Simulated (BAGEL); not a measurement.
# doublet GaHBrF+ at 3 levels

We compute a comparison of 3 runs (UHF/STO-3G, UHF/3-21G, ROHF/cc-pVDZ) of doublet GaHBrF+. 

The calculation is run with BAGEL 1.2.2.

5 further runs of the same task are left out: 3 that didn't finish, 2 set aside as unsound or not needed.

**1. The system as given**

GaHBrF+ has 4 atoms, charge +1, and is taken as a doublet. As SMILES of the parent species, `[F][GaH][Br]`. The coordinates come from a PBE0-D4/def2-TZVP relaxation. That shape belongs to the parent species and isn't relaxed for this state.

Bond lengths: F1–Ga2 1.745 Å, Ga2–Br3 2.265 Å, Ga2–H4 1.543 Å. Angles: F1–Ga2–Br3 113.7°, F1–Ga2–H4 120.1°, Br3–Ga2–H4 126.2°.

**2. A single-point energy at UHF/STO-3G (density fitting with qzvpp-jkfit) (run 1)**

File input.json:

```json
{ "bagel": [

{
  "title": "molecule",
  "basis": "sto-3g",
  "df_basis": "qzvpp-jkfit",
  "angstrom": true,
  "geometry": [
    { "atom": "F", "xyz": [   -1.669900,   -0.445200,    0.074400 ] },
    { "atom": "Ga", "xyz": [   -0.035400,    0.145800,   -0.083200 ] },
    { "atom": "Br", "xyz": [    1.531000,   -1.293300,    0.695900 ] },
    { "atom": "H", "xyz": [    0.229800,    1.532300,   -0.707300 ] }
  ]
},
{
  "title": "uhf",
  "charge": 1,
  "nopen": 1
},
{
  "title": "print",
  "file": "orbitals.molden",
  "orbitals": true
}

]}
```

Launch:

```
BAGEL_NUM_THREADS=1 BAGEL input.json > input.out
```

Standard output:

```text
* using 1 threads per process

  ===============================================================
  ===============================================================

  *** Geometry ***

  { "atom" : "F", "xyz" : [     -3.155654,     -0.841306,      0.140596 ] },
  { "atom" : "Ga", "xyz" : [     -0.066896,      0.275522,     -0.157225 ] },
  { "atom" : "Br", "xyz" : [      2.893171,     -2.443983,      1.315060 ] },
  { "atom" : "H", "xyz" : [      0.434259,      2.895627,     -1.336603 ] },

  Number of auxiliary basis functions:      627

  Since a DF basis is specified, we compute 2- and 3-index integrals:
    o Being stored without compression. Storage requirement is 0.009 GB

  Number of basis functions:       42
  Number of electrons      :       76

    * METHOD: MOLECULE                             0.27

  *** Open-shell HF ***

  === Nuclear Repulsion ===
   405.2563266145

      * DIIS with orbital gradients will be used.

  === UHF iteration (sto-3g) ===
      0      -4543.74195199          0.04222602           0.12
      1      -4543.98639220          0.02086321           0.12
      2      -4544.05289929          0.00922819           0.12
[... 59 lines of this table left out ...]
     62      -4544.07192359          0.00000001           0.11
    * SCF iteration converged.

    * S^2 (UHF) is 0.7507

    * Permanent dipole moment:
           (    0.470453,    -1.224632,     0.601525) a.u.

    * METHOD: UHF                                  7.38

    * METHOD: PRINT                                0.00

  ===============================================================
```

Wall time 7.8 s (1 thread of Arm Neoverse V2, shared host); peak memory 0.095 GiB.

**3. A single-point energy at UHF/3-21G (density fitting with qzvpp-jkfit) (run 2)**

File job.json:

```json
{ "bagel" : [

{
  "title" : "molecule",
  "basis" : "3-21g",
  "df_basis" : "qzvpp-jkfit",
  "angstrom" : "true",
  "geometry" : [
    { "atom" : "F", "xyz" : [   -1.669900,   -0.445200,    0.074400 ] },
    { "atom" : "Ga", "xyz" : [   -0.035400,    0.145800,   -0.083200 ] },
    { "atom" : "Br", "xyz" : [    1.531000,   -1.293300,    0.695900 ] },
    { "atom" : "H", "xyz" : [    0.229800,    1.532300,   -0.707300 ] }
  ]
},
{ "title" : "uhf", "charge" : 1, "nopen" : 1 },
{ "title" : "print", "file" : "orbitals.molden", "orbitals" : "true" }

]}
```

Launch:

```
BAGEL_NUM_THREADS=1 BAGEL job.json > job.out
```

Standard output:

```text
* using 1 threads per process

  ===============================================================
  ===============================================================

  *** Geometry ***

  { "atom" : "F", "xyz" : [     -3.155654,     -0.841306,      0.140596 ] },
  { "atom" : "Ga", "xyz" : [     -0.066896,      0.275522,     -0.157225 ] },
  { "atom" : "Br", "xyz" : [      2.893171,     -2.443983,      1.315060 ] },
  { "atom" : "H", "xyz" : [      0.434259,      2.895627,     -1.336603 ] },

  Number of auxiliary basis functions:      627

  Since a DF basis is specified, we compute 2- and 3-index integrals:
    o Being stored without compression. Storage requirement is 0.015 GB

  Number of basis functions:       55
  Number of electrons      :       76

    * METHOD: MOLECULE                             0.27

  *** Open-shell HF ***

  === Nuclear Repulsion ===
   405.2563266145

      * DIIS with orbital gradients will be used.

  === UHF iteration (3-21g) ===
      0      -4572.89277942          0.04311961           0.16
      1      -4572.99885823          0.03388041           0.16
      2      -4573.04214106          0.02329736           0.16
[... 19 lines of this table left out ...]
     22      -4573.09298817          0.00000001           0.16
    * SCF iteration converged.

    * S^2 (UHF) is 0.7517

    * Permanent dipole moment:
           (   -1.405759,    -0.266969,     0.023648) a.u.

    * METHOD: UHF                                  3.80

    * METHOD: PRINT                                0.01

  ===============================================================
```

Wall time 4.5 s (1 thread of Arm Neoverse V2, shared host); peak memory 0.12 GiB.

**4. A single-point energy at ROHF/cc-pVDZ (density fitting with qzvpp-jkfit) (run 3)**

File job.json:

```json
{ "bagel" : [

{
  "title" : "molecule",
  "basis" : "cc-pvdz.json",
  "df_basis" : "qzvpp-jkfit",
  "angstrom" : true,
  "geometry" : [
    { "atom" : "F", "xyz" : [   -1.669900,   -0.445200,    0.074400 ] },
    { "atom" : "Ga", "xyz" : [   -0.035400,    0.145800,   -0.083200 ] },
    { "atom" : "Br", "xyz" : [    1.531000,   -1.293300,    0.695900 ] },
    { "atom" : "H", "xyz" : [    0.229800,    1.532300,   -0.707300 ] }
  ]
},
{
  "title" : "rohf",
  "charge" : 1,
  "nopen" : 1
},
{
  "title" : "print",
  "file" : "orbitals.molden",
  "orbitals" : true
}

]}
```

The basis set cc-pVDZ is read from a file made from the Basis Set Exchange's data (not shown).

Launch:

```
BAGEL_NUM_THREADS=1 BAGEL job.json > job.out
```

Standard output:

```text
* using 1 threads per process

  ===============================================================
  ===============================================================

  *** Geometry ***

  { "atom" : "F", "xyz" : [     -3.155654,     -0.841306,      0.140596 ] },
  { "atom" : "Ga", "xyz" : [     -0.066896,      0.275522,     -0.157225 ] },
  { "atom" : "Br", "xyz" : [      2.893171,     -2.443983,      1.315060 ] },
  { "atom" : "H", "xyz" : [      0.434259,      2.895627,     -1.336603 ] },

  Number of auxiliary basis functions:      627

  Since a DF basis is specified, we compute 2- and 3-index integrals:
    o Being stored without compression. Storage requirement is 0.027 GB

  Number of basis functions:       73
  Number of electrons      :       76

    * METHOD: MOLECULE                             0.34

  *** Open-shell HF ***

  === Nuclear Repulsion ===
   405.2563266145

      * DIIS with orbital gradients will be used.

  === ROHF iteration (cc-pvdz.json) ===
      0      -4595.13056726          0.02903674           0.22
      1      -4595.22278940          0.02429733           0.21
      2      -4595.27646687          0.01593874           0.21
[... 16 lines of this table left out ...]
     19      -4595.33746071          0.00000001           0.21
    * SCF iteration converged.

    * S^2 (ROHF) is 0.7500

    * Permanent dipole moment:
           (   -1.657541,    -0.097619,    -0.072846) a.u.

    * METHOD: ROHF                                 4.57

    * METHOD: PRINT                                0.01

  ===============================================================
```

It took 5.1 s on 1 thread of Arm Neoverse V2, shared host; peak memory 0.14 GiB.

**5. The series**

```
run                                            level   energy (Eh)   ⟨S²⟩  wall time
  1    UHF/STO-3G (density fitting with qzvpp-jkfit)  -4544.071924  0.751      7.8 s
  2     UHF/3-21G (density fitting with qzvpp-jkfit)  -4573.092988  0.752      4.5 s
  3  ROHF/cc-pVDZ (density fitting with qzvpp-jkfit)  -4595.337461  0.750      5.1 s
```

**6. What came out**

```
           quantity           value
run 3: total energy  -4595.33746 Eh
        run 3: ⟨S²⟩           0.750
```

What this shows: In run 1 the basis is minimal, so the values are rough. All runs together took 17 s, the longest 7.8 s.
